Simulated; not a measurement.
# Si2P3: from a guess to a relaxed structure

Aim: relax a trial structure of Si2P3 and see where it ends.

Method: DFT PBE, scalar-relativistic, plane waves, PAW.

2 further runs of the same task are left out: 1 that didn't finish, 1 set aside as unsound or not needed.

## 1. Starting point

The structure is cubic, space group Pm-3m (No. 221). The conventional cell has a = 4.740 Å, b = 4.740 Å, c = 4.740 Å, α = 90.00°, β = 90.00°, γ = 90.00°. Si (site symmetry m-3m) has 6 P at 2.37 Å as nearest neighbours. Around Si (site symmetry m-3m) lie 12 P at 3.35 Å. P (site symmetry 4/mmm) is surrounded by 2 Si at 2.37 Å.

As a file:

```
CELL_PARAMETERS angstrom
4.73952 0.00000 0.00000
0.00000 4.73952 0.00000
0.00000 0.00000 4.73952
ATOMIC_POSITIONS crystal
Si 0.50000 0.50000 0.50000
Si 0.00000 0.00000 0.00000
P 0.00000 0.50000 0.50000
P 0.50000 0.00000 0.50000
P 0.50000 0.50000 0.00000
```

The cell is invented: random cell by space group and Wyckoff sites (Pm-3m, No. 221). Its size is a rough estimate.

## 2. The guess as it stands, on a coarse mesh

input.yaml

```yaml
crystal:
  lattice:
    - [4.73951727, 0.0, 0.0]
    - [0.0, 4.73951727, 0.0]
    - [0.0, 0.0, 4.73951727]
  atoms:
    - { symbol: Si, position: [0.5, 0.5, 0.5] }
    - { symbol: Si, position: [0.0, 0.0, 0.0] }
    - { symbol: P, position: [0.0, 0.5, 0.5] }
    - { symbol: P, position: [0.5, 0.0, 0.5] }
    - { symbol: P, position: [0.5, 0.5, 0.0] }
basis:
  ecutwfc: 420
kpoints:
  mp_grid: { grid: [4, 4, 4] }
hamiltonian:
  xc: pbe
scf:
  occupations: { method: gaussian, width: 0.1 }
  lower_state_search: "off"
output:
  forces: true
  stress: true
  eigenvalues: true
```

Started as:

```
dft run input.yaml --threads 1 --pin off --max-ram 2048MiB --backend cpu --events-out ev --progress --plain --runs-dir out
```

Output, cut to the lines that bear on the results:

```text
[...]
SCF converged after 6 iterations
Free energy (F): -3534.038335 eV
[...]
E sigma→0 (E₀):  -3534.032757 eV
Entropy (-TS):   -0.011156 eV (-2.231 meV/atom)
Fermi energy:    5.769905 eV
[...]
--- Forces (eV/Å), atoms counted from 1 ---
  atom   1  Si     0.00000000    -0.00000000    -0.00000000
  atom   2  Si    -0.00000000     0.00000000    -0.00000000
  atom   3  P      0.00000000     0.00000000    -0.00000000
  atom   4  P      0.00000000    -0.00000000     0.00000000
  atom   5  P      0.00000000    -0.00000000    -0.00000000
[...]
--- Stress (GPa, compression-positive) ---
       -9.050671       0.000000       0.000000
        0.000000      -9.050671      -0.000000
        0.000000       0.000000      -9.050671
  P = ⅓ Tr σ = -9.0507 GPa (-90.507 kbar)
--- Band table (eV; the first three rows and the last of 10) ---
  k-point 0: bands = ["-7.4704", "-3.0447", "-3.0447", "-0.7388", "0.1401", "0.1401", "0.1401", "3.8774", "4.9768", "4.9768", "4.9768", "5.7691", "5.7691", "5.7691", "9.2797", "9.2797", "9.2797"]
[...]
```

It took 1.5 s on 1 thread of Arm Neoverse V1, shared host; peak memory 0.3 GiB.

The probe gives pressure -9.1 GPa, largest force 0.00 eV/Å, gap on this mesh none (metal). A guess like this is first relaxed loosely on the coarse mesh.

## 3. A loose first relaxation

Edit input.yaml of step 2 so:

```diff
@@ -24 +24,6 @@
   eigenvalues: true
+relax:
+  adjacent_minimum: "off"
+  f_tol: 0.04
+  max_steps: 70
+  cell: { stress_tol: 0.4 }
```

Started as:

```
dft run input.yaml --threads 1 --pin off --max-ram 2048MiB --backend cpu --events-out ev --progress --plain --runs-dir out
```

Output:

```text
Warning: RAYON_NUM_THREADS=1 ignored (pool sized by the plan → 1); use --threads N
Engine: dft, aarch64-unknown-linux-gnu
Pseudopotentials: kind: paw
Pseudopotential: Si, paw, valence charge 4, recommended cutoff 420 eV (normal), Si.paw
Pseudopotential: P, paw, valence charge 5, recommended cutoff 420 eV (normal), P.paw
Functional definition: PBE
  parameter kappa = 0.804
  parameter beta = 0.06672455060314922
  exchange = pbe_x(kappa = kappa, mu = beta*pi^2/3)
  correlation = pbe_c(beta = beta)
Crystal: 5 atoms, lattice volume = 106.464 Å³
Basis set: ecut = 420 eV, 2103 PW (Γ), exchange–correlation on 64×64×64 points (8 copies of the dense FFT grid, shifted against one another)
Bands: 17, of which v1, the nominal top of the filled ones, is band 12 counted from 1 (11 counted from 0)
Symmetry: 48 space group operations
Space group: Pm-3m (ITA 221), of the structure as read, at distance tolerance 4.7e-5 Å
k-points: 10 of 64
Non-local potential: Si, projectors of the file, l = 0: 2, l = 1: 2, l = 2: 2
Non-local potential: P, projectors of the file, l = 0: 2, l = 1: 2, l = 2: 2
PAW form: soft (Blöchl's): semilocal exchange-correlation on the pseudo side does not see the compensation charge
PAW one-centre angular grid: Si, 110 points (default); XC on 64 Gauss nodes
PAW one-centre angular grid: P, 110 points (default); XC on 64 Gauss nodes
Initial density: superposition of atomic densities (neutral atoms: chi_scale 0, normalization atom), corrected by the library's trained network
Initial wavefunctions: pseudopotential atomic-orbital guess
Functional: x = pbe(κ = 0.804, μ = 0.2195149727645171), c = pbe(β = 0.06672455060314922)
SCF iter   1: F=—  HF=-3534.042856 eV  |F-HF|=—  |Δ(HF+E_count)|=         —  Δρ=2.88e-3  dr2=1.50e-2  ethr=1.77e-3  ⟨swp⟩=8.1  Hψ=1176  notcnv=0
preconditioner: auto → Kerker (q_TF=auto, 2.113 Å⁻¹)  [metal: Δε(μ)=0.102 eV  Ē_g=6.950 eV  σ=0.100 eV  W_gap=0.44  n_scr=18 (ndim 8)  ℏωp=17.3 eV  f_vac=0.000  D(μ)=2.27/eV (n_scr^D=18)]
SCF iter   2: F=—  HF=-3534.039695 eV  |F-HF|=—  |Δ(HF+E_count)|=   3.16e-3  Δρ=1.68e-3  dr2=5.84e-3  ethr=6.51e-5  ⟨swp⟩=2.0  Hψ=319  notcnv=0
SCF iter   3: F=—  HF=-3534.038319 eV  |F-HF|=—  |Δ(HF+E_count)|=   1.38e-3  Δρ=2.01e-4  dr2=3.47e-5  ethr=2.54e-5  ⟨swp⟩=2.1  Hψ=271  notcnv=0
SCF iter   4: F=—  HF=-3534.038333 eV  |F-HF|=—  |Δ(HF+E_count)|=   1.39e-5  Δρ=8.46e-5  dr2=7.44e-6  ethr=1.51e-7  ⟨swp⟩=2.7  Hψ=309  notcnv=0
SCF iter   5: F=—  HF=-3534.038335 eV  |F-HF|=—  |Δ(HF+E_count)|=   2.11e-6  Δρ=1.62e-5  dr2=3.12e-7  ethr=3.24e-8  ⟨swp⟩=2.0  Hψ=274  notcnv=0
SCF iter   6: F=-3534.038335 eV  HF=-3534.038335 eV  |F-HF|=4.63e-9  |Δ(HF+E_count)|=   5.59e-8  Δρ=2.71e-6  dr2=1.35e-8  ethr=4.35e-10  ⟨swp⟩=8.8  Hψ=922  notcnv=0
SCF 1 converged in 6 iterations: F = -3534.038335 eV  dr2 = 1.35e-8
relax step   1: F+E_penalty+E_count = -3534.03833519 eV  Δ(F+E_penalty+E_count) = +0.000e0 eV  max|allowed force component| = 4.418e-30 eV/Å  Δτ_max = 0.0000 Å  P = -9.051 GPa  Ω = 106.464 Å³  (6 SCF iters, dr2 threshold 1.00e-7 eV, accepted)
Crystal: 5 atoms, lattice volume = 95.460 Å³
Basis set: ecut = 420 eV, 1863 PW (Γ), exchange–correlation on 64×64×64 points (8 copies of the dense FFT grid, shifted against one another)
Initial density: handed on by an earlier stage of this run
Initial wavefunctions: those handed on with the density
iter 1 solved again at ethr=2.73e-4 eV; its pass at ethr=3.10e-3 eV (dr2=6.28e-2 eV) is discarded
SCF iter   1: F=—  HF=-3534.516301 eV  |F-HF|=—  |Δ(HF+E_count)|=         —  Δρ=5.98e-3  dr2=6.44e-2  ethr=2.73e-4  ⟨swp⟩=1.2  Hψ=1356  notcnv=0
preconditioner: auto → Resta (q_TF=auto, 2.152 Å⁻¹)  ε∞=6.9  [insulator: Δε(μ)=0.149 eV  Ē_g=7.482 eV  σ=0.100 eV  W_gap=0.51  n_scr=18 (ndim 8)  ℏωp=18.2 eV  f_vac=0.000  D(μ)=2.18/eV (n_scr^D=18)  ε∞_Penn≈6.9]
SCF iter   2: F=—  HF=-3534.499784 eV  |F-HF|=—  |Δ(HF+E_count)|=   1.65e-2  Δρ=3.29e-3  dr2=1.88e-2  ethr=2.73e-4  ⟨swp⟩=1.2  Hψ=172  notcnv=0
SCF iter   3: F=—  HF=-3534.494292 eV  |F-HF|=—  |Δ(HF+E_count)|=   5.49e-3  Δρ=3.65e-4  dr2=1.75e-4  ethr=8.15e-5  ⟨swp⟩=2.3  Hψ=280  notcnv=0
SCF iter   4: F=—  HF=-3534.494198 eV  |F-HF|=—  |Δ(HF+E_count)|=   9.35e-5  Δρ=1.12e-4  dr2=2.71e-5  ethr=7.61e-7  ⟨swp⟩=2.3  Hψ=287  notcnv=0
SCF iter   5: F=—  HF=-3534.494191 eV  |F-HF|=—  |Δ(HF+E_count)|=   6.98e-6  Δρ=2.19e-5  dr2=1.01e-6  ethr=1.18e-7  ⟨swp⟩=2.6  Hψ=285  notcnv=0
SCF iter   6: F=-3534.494191 eV  HF=-3534.494191 eV  |F-HF|=1.54e-9  |Δ(HF+E_count)|=   1.39e-7  Δρ=2.46e-6  dr2=9.85e-9  ethr=2.17e-9  ⟨swp⟩=8.3  Hψ=939  notcnv=0
SCF 2 converged in 6 iterations: F = -3534.494191 eV  dr2 = 9.85e-9
relax step   2: F+E_penalty+E_count = -3534.49419089 eV  Δ(F+E_penalty+E_count) = -4.559e-1 eV  max|allowed force component| = 6.179e-31 eV/Å  Δτ_max = 0.0000 Å  P = -3.599 GPa  Ω = 95.460 Å³  energy of the carried Pulay correction = +1.273e-3 eV  (6 SCF iters, dr2 threshold 5.00e-7 eV, accepted)
Crystal: 5 atoms, lattice volume = 89.372 Å³
Basis set: ecut = 420 eV, 1743 PW (Γ), exchange–correlation on 64×64×64 points (8 copies of the dense FFT grid, shifted against one another)
iter 1 solved again at ethr=1.19e-4 eV; its pass at ethr=3.10e-3 eV (dr2=2.73e-2 eV) is discarded
SCF iter   1: F=—  HF=-3534.558168 eV  |F-HF|=—  |Δ(HF+E_count)|=         —  Δρ=4.30e-3  dr2=2.91e-2  ethr=1.19e-4  ⟨swp⟩=2.0  Hψ=1253  notcnv=0
preconditioner: auto → Kerker (q_TF=auto, 2.176 Å⁻¹)  [metal: Δε(μ)=0.077 eV  Ē_g=7.814 eV  σ=0.100 eV  W_gap=0.42  n_scr=18 (ndim 8)  ℏωp=18.8 eV  f_vac=0.000  D(μ)=2.04/eV (n_scr^D=18)]
SCF iter   2: F=—  HF=-3534.551136 eV  |F-HF|=—  |Δ(HF+E_count)|=   7.03e-3  Δρ=2.46e-3  dr2=9.12e-3  ethr=1.19e-4  ⟨swp⟩=1.2  Hψ=172  notcnv=0
SCF iter   3: F=—  HF=-3534.548082 eV  |F-HF|=—  |Δ(HF+E_count)|=   3.05e-3  Δρ=2.55e-4  dr2=6.37e-5  ethr=3.97e-5  ⟨swp⟩=2.1  Hψ=274  notcnv=0
SCF iter   4: F=—  HF=-3534.547988 eV  |F-HF|=—  |Δ(HF+E_count)|=   9.42e-5  Δρ=7.95e-5  dr2=8.65e-6  ethr=2.77e-7  ⟨swp⟩=3.0  Hψ=314  notcnv=0
SCF iter   5: F=-3534.547988 eV  HF=-3534.547988 eV  |F-HF|=5.34e-8  |Δ(HF+E_count)|=   2.80e-7  Δρ=1.65e-5  dr2=3.86e-7  ethr=2.17e-9  ⟨swp⟩=7.0  Hψ=1059  notcnv=0
SCF 3 converged in 5 iterations: F = -3534.547988 eV  dr2 = 3.86e-7
relax step   3: F+E_penalty+E_count = -3534.54798813 eV  Δ(F+E_penalty+E_count) = -5.380e-2 eV  max|allowed force component| = 5.752e-31 eV/Å  Δτ_max = 0.0000 Å  P = +1.039 GPa  Ω = 89.372 Å³  energy of the carried Pulay correction = +2.038e-3 eV  (5 SCF iters, dr2 threshold 5.00e-7 eV, accepted)
Crystal: 5 atoms, lattice volume = 90.668 Å³
Basis set: ecut = 420 eV, 1791 PW (Γ), exchange–correlation on 64×64×64 points (8 copies of the dense FFT grid, shifted against one another)
iter 1 solved again at ethr=5.20e-6 eV; its pass at ethr=3.10e-3 eV (dr2=1.20e-3 eV) is discarded
SCF iter   1: F=—  HF=-3534.552286 eV  |F-HF|=—  |Δ(HF+E_count)|=         —  Δρ=9.90e-4  dr2=1.51e-3  ethr=5.20e-6  ⟨swp⟩=2.2  Hψ=1151  notcnv=0
preconditioner: auto → Kerker (q_TF=auto, 2.171 Å⁻¹)  [metal: Δε(μ)=0.058 eV  Ē_g=7.715 eV  σ=0.100 eV  W_gap=0.32  n_scr=18 (ndim 8)  ℏωp=18.7 eV  f_vac=0.000  D(μ)=2.13/eV (n_scr^D=18)]
SCF iter   2: F=—  HF=-3534.551913 eV  |F-HF|=—  |Δ(HF+E_count)|=   3.73e-4  Δρ=5.75e-4  dr2=5.05e-4  ethr=5.20e-6  ⟨swp⟩=1.0  Hψ=170  notcnv=0
SCF iter   3: F=—  HF=-3534.551756 eV  |F-HF|=—  |Δ(HF+E_count)|=   1.58e-4  Δρ=6.93e-5  dr2=4.29e-6  ethr=2.20e-6  ⟨swp⟩=2.3  Hψ=270  notcnv=0
SCF iter   4: F=—  HF=-3534.551655 eV  |F-HF|=—  |Δ(HF+E_count)|=   1.01e-4  Δρ=2.15e-5  dr2=7.83e-7  ethr=2.17e-9  ⟨swp⟩=8.5  Hψ=985  notcnv=0
SCF iter   5: F=-3534.551654 eV  HF=-3534.551655 eV  |F-HF|=3.01e-8  |Δ(HF+E_count)|=   1.47e-7  Δρ=4.94e-6  dr2=6.02e-8  ethr=2.17e-9  ⟨swp⟩=4.6  Hψ=566  notcnv=0
SCF 4 converged in 5 iterations: F = -3534.551654 eV  dr2 = 6.02e-8
relax step   4: F+E_penalty+E_count = -3534.55165448 eV  Δ(F+E_penalty+E_count) = -3.666e-3 eV  max|allowed force component| = 1.676e-30 eV/Å  Δτ_max = 0.0000 Å  P = -0.075 GPa  Ω = 90.668 Å³  energy of the carried Pulay correction = +1.872e-3 eV  (5 SCF iters, dr2 threshold 5.00e-7 eV, accepted)
Initial wavefunctions: pseudopotential atomic-orbital guess (no wavefunctions were taken with the density)
iter 1 solved again at ethr=9.49e-7 eV; its pass at ethr=3.10e-3 eV (dr2=2.18e-4 eV) is discarded
SCF iter   1: F=—  HF=-3534.550978 eV  |F-HF|=—  |Δ(HF+E_count)|=         —  Δρ=5.28e-5  dr2=3.10e-7  ethr=9.49e-7  ⟨swp⟩=3.3  Hψ=1682  notcnv=0
eigensolver tolerance schedule: the retry pair's looser diagonalisation over-reported the residual by 702.45 of it (diagonalisation noise at 0.27 of the residual, at the tolerance the schedule requests for it); recorded, not acted on — ethr = c·dr2/N_el stays at c = 1.0e-1
preconditioner: auto → Kerker (q_TF=auto, 2.171 Å⁻¹)  [metal: Δε(μ)=0.054 eV  Ē_g=7.719 eV  σ=0.100 eV  W_gap=0.29  n_scr=18 (ndim 8)  ℏωp=18.7 eV  f_vac=0.000  D(μ)=2.14/eV (n_scr^D=18)]
SCF iter   2: F=—  HF=-3534.550881 eV  |F-HF|=—  |Δ(HF+E_count)|=   9.73e-5  Δρ=2.81e-5  dr2=7.91e-8  ethr=1.35e-9  ⟨swp⟩=3.0  Hψ=346  notcnv=0
SCF iter   3: F=—  HF=-3534.550882 eV  |F-HF|=—  |Δ(HF+E_count)|=   9.27e-7  Δρ=2.77e-6  dr2=5.21e-9  ethr=3.44e-10  ⟨swp⟩=2.0  Hψ=289  notcnv=0
SCF iter   4: F=-3534.550882 eV  HF=-3534.550882 eV  |F-HF|=1.06e-10  |Δ(HF+E_count)|=   6.06e-9  Δρ=9.27e-7  dr2=1.07e-9  ethr=1.39e-11  ⟨swp⟩=7.2  Hψ=849  notcnv=0
SCF 5 converged in 4 iterations: F = -3534.550882 eV  dr2 = 1.07e-9
relax step   5: F+E_penalty+E_count = -3534.55088158 eV  Δ(F+E_penalty+E_count) = +7.729e-4 eV  max|allowed force component| = 1.351e-30 eV/Å  Δτ_max = 0.0000 Å  P = -0.092 GPa  Ω = 90.668 Å³  stress off target by 9.18e-2 GPa  SCF on the basis re-selected at this cell (its energy is not comparable with the rows above)  (4 SCF iters)
basis re-selected at this cell: Δ(F+E_penalty+E_count) = +7.729e-4 eV, ΔP = -0.017 GPa vs the last step (what re-selecting the basis moved, of the pressure what is left beyond the Pulay correction that the steps carried, after the strain that the cell walked since its last selection, with what the two solves' SCF thresholds leave and, on support functions, any second-order correction that the steps lacked; it is no measure of the basis error at this ecutwfc). This SCF's stress stands 9.18e-2 GPa from its target on what of the cell is left free (relax.cell.stress_tol is 4.00e-1 GPa) and its largest allowed force component is 1.35e-30 eV/Å (relax.f_tol is 4.00e-2 eV/Å): within both
SCF converged after 4 iterations
Free energy (F): -3534.550882 eV
Harris-Foulkes:  -3534.550882 eV  (|F-HF|=1.06e-10)
Internal energy: -3534.540196 eV  (E = F + TS)
E sigma→0 (E₀):  -3534.545539 eV
Entropy (-TS):   -0.010686 eV (-2.137 meV/atom)
Fermi energy:    7.590570 eV
--- Per-component energies (eV) ---
  E_band       = 44.074253
  E_kinetic    = 286.316915
  E_local      = -205.717041  (includes V_loc(G=0)·N_el)
  E_nonlocal   = 152.681841
  E_hartree    = 54.786144
  E_xc         = -292.449015
  E_vxc        = -272.678163  (∫ρ·V_xc dr)
  E_paw        = -2731.968619  (= ΣΔE_a)
  E_vpaw       = -26.101900  (= ΣTr[D̂ρ^β])
  E_aug_tail   = 0.000026  (compensation charges beyond the density's cutoff)
  E_ewald      = -798.190446
  E_smearing   = -0.010686  (= −TS)
  E_closure    = -0.000000  (closes the sum)
  Σ components = -3534.550882   (vs F -3534.550882, Δ=0.00e0)
--- Forces (eV/Å), atoms counted from 1 ---
  atom   1  Si    -0.00000000     0.00000000     0.00000000
  atom   2  Si     0.00000000     0.00000000     0.00000000
  atom   3  P     -0.00000000    -0.00000000     0.00000000
  atom   4  P      0.00000000     0.00000000    -0.00000000
  atom   5  P     -0.00000000     0.00000000     0.00000000
  max |Σ_I F_I| component: 7.56e-31 eV/Å
--- Stress (GPa, compression-positive) ---
       -0.091772       0.000000       0.000000
        0.000000      -0.091772       0.000000
        0.000000       0.000000      -0.091772
  P = ⅓ Tr σ = -0.0918 GPa (-0.918 kbar)
--- Band table (eV; the first three rows and the last of 10) ---
  k-point 0: bands = ["-6.8548", "-1.3489", "-1.3489", "0.9519", "1.0677", "1.0677", "1.0677", "6.6902", "6.6902", "6.6902", "6.8005", "7.5551", "7.5551", "7.5551", "10.9953", "10.9953", "10.9953"]
  k-point 1: bands = ["-6.5214", "-2.7799", "-1.2760", "0.7124", "1.3066", "1.3066", "3.0520", "5.1499", "5.7479", "5.7479", "6.7362", "7.4367", "7.4367", "9.0927", "10.4556", "10.9540", "10.9540"]
  k-point 2: bands = ["-5.9864", "-3.9900", "-1.1991", "1.3462", "1.6208", "1.6208", "2.4693", "4.8208", "4.8208", "6.1373", "7.6086", "7.7464", "7.7464", "7.7655", "10.1007", "10.1007", "11.5746"]
  k-point 9: bands = ["-3.3446", "-3.2441", "-3.2441", "-3.2441", "1.0250", "2.3037", "2.3037", "2.3037", "7.2690", "7.2690", "9.9538", "9.9538", "9.9538", "10.7312", "10.7312", "10.7312", "11.4940"]
--- Relaxed structure (4 steps of the walk, 4 accepted, 1 SCFs on fresh bases) ---
  F+E_penalty+E_count = -3534.55088158 eV   max|allowed force component| = 1.351e-30 eV/Å   (the final SCF, on the basis selected at the relaxed cell)
  cell:  # Å, volume = 90.6677 Å³
    - [4.492460576234824, 7.061743129419865e-34, 3.081487911019577e-33]
    - [4.4938365369035515e-34, 4.492460576234824, 0.0]
    - [2.0543252740130518e-33, 0.0, 4.492460576234824]
  atoms:
    - { symbol: Si, position: [0.5, 0.5, 0.5] }
    - { symbol: Si, position: [-1.0632974627416254e-34, -8.29642924750665e-36, -5.756706008474686e-36] }
    - { symbol: P, position: [2.0317785912110843e-36, 0.5, 0.5] }
    - { symbol: P, position: [0.5, 6.518622980184695e-36, 0.5] }
    - { symbol: P, position: [0.5, 0.5, 2.7090381216357193e-36] }
```

It took 7.9 s on 1 thread of Arm Neoverse V1, shared host; peak memory 0.32 GiB.

Step by step:

```csv
step,energy from step 1 (eV/cell),largest force component (eV/Å),pressure (GPa),volume (Å³)
1,0.0000,0.0000,-9.05,106.46
2,-0.4559,0.0000,-3.60,95.46
3,-0.5097,0.0000,1.04,89.37
4,-0.5133,0.0000,-0.07,90.67
5,-0.5125,0.0000,-0.09,90.67
```

Step 1 is the start. Step 5 repeats the geometry before it on a plane-wave basis chosen anew for that cell, so its energy need not be comparable with the rows above.

|  | before | after | change |
| --- | --- | --- | --- |
| a (Å) | 4.740 | 4.492 | -5.2 % |
| b (Å) | 4.740 | 4.492 | -5.2 % |
| c (Å) | 4.740 | 4.492 | -5.2 % |
| volume (Å³/atom) | 21.29 | 18.13 | -14.8 % |
| shortest distance (Å) | 2.370 | 2.246 | -5.2 % |
| space group (0.01 Å) | Pm-3m | Pm-3m | same |

Forces and stress were held to the start's 48 operations: a distortion of lower symmetry was not tested.

(Continued in part 2 of 2.)
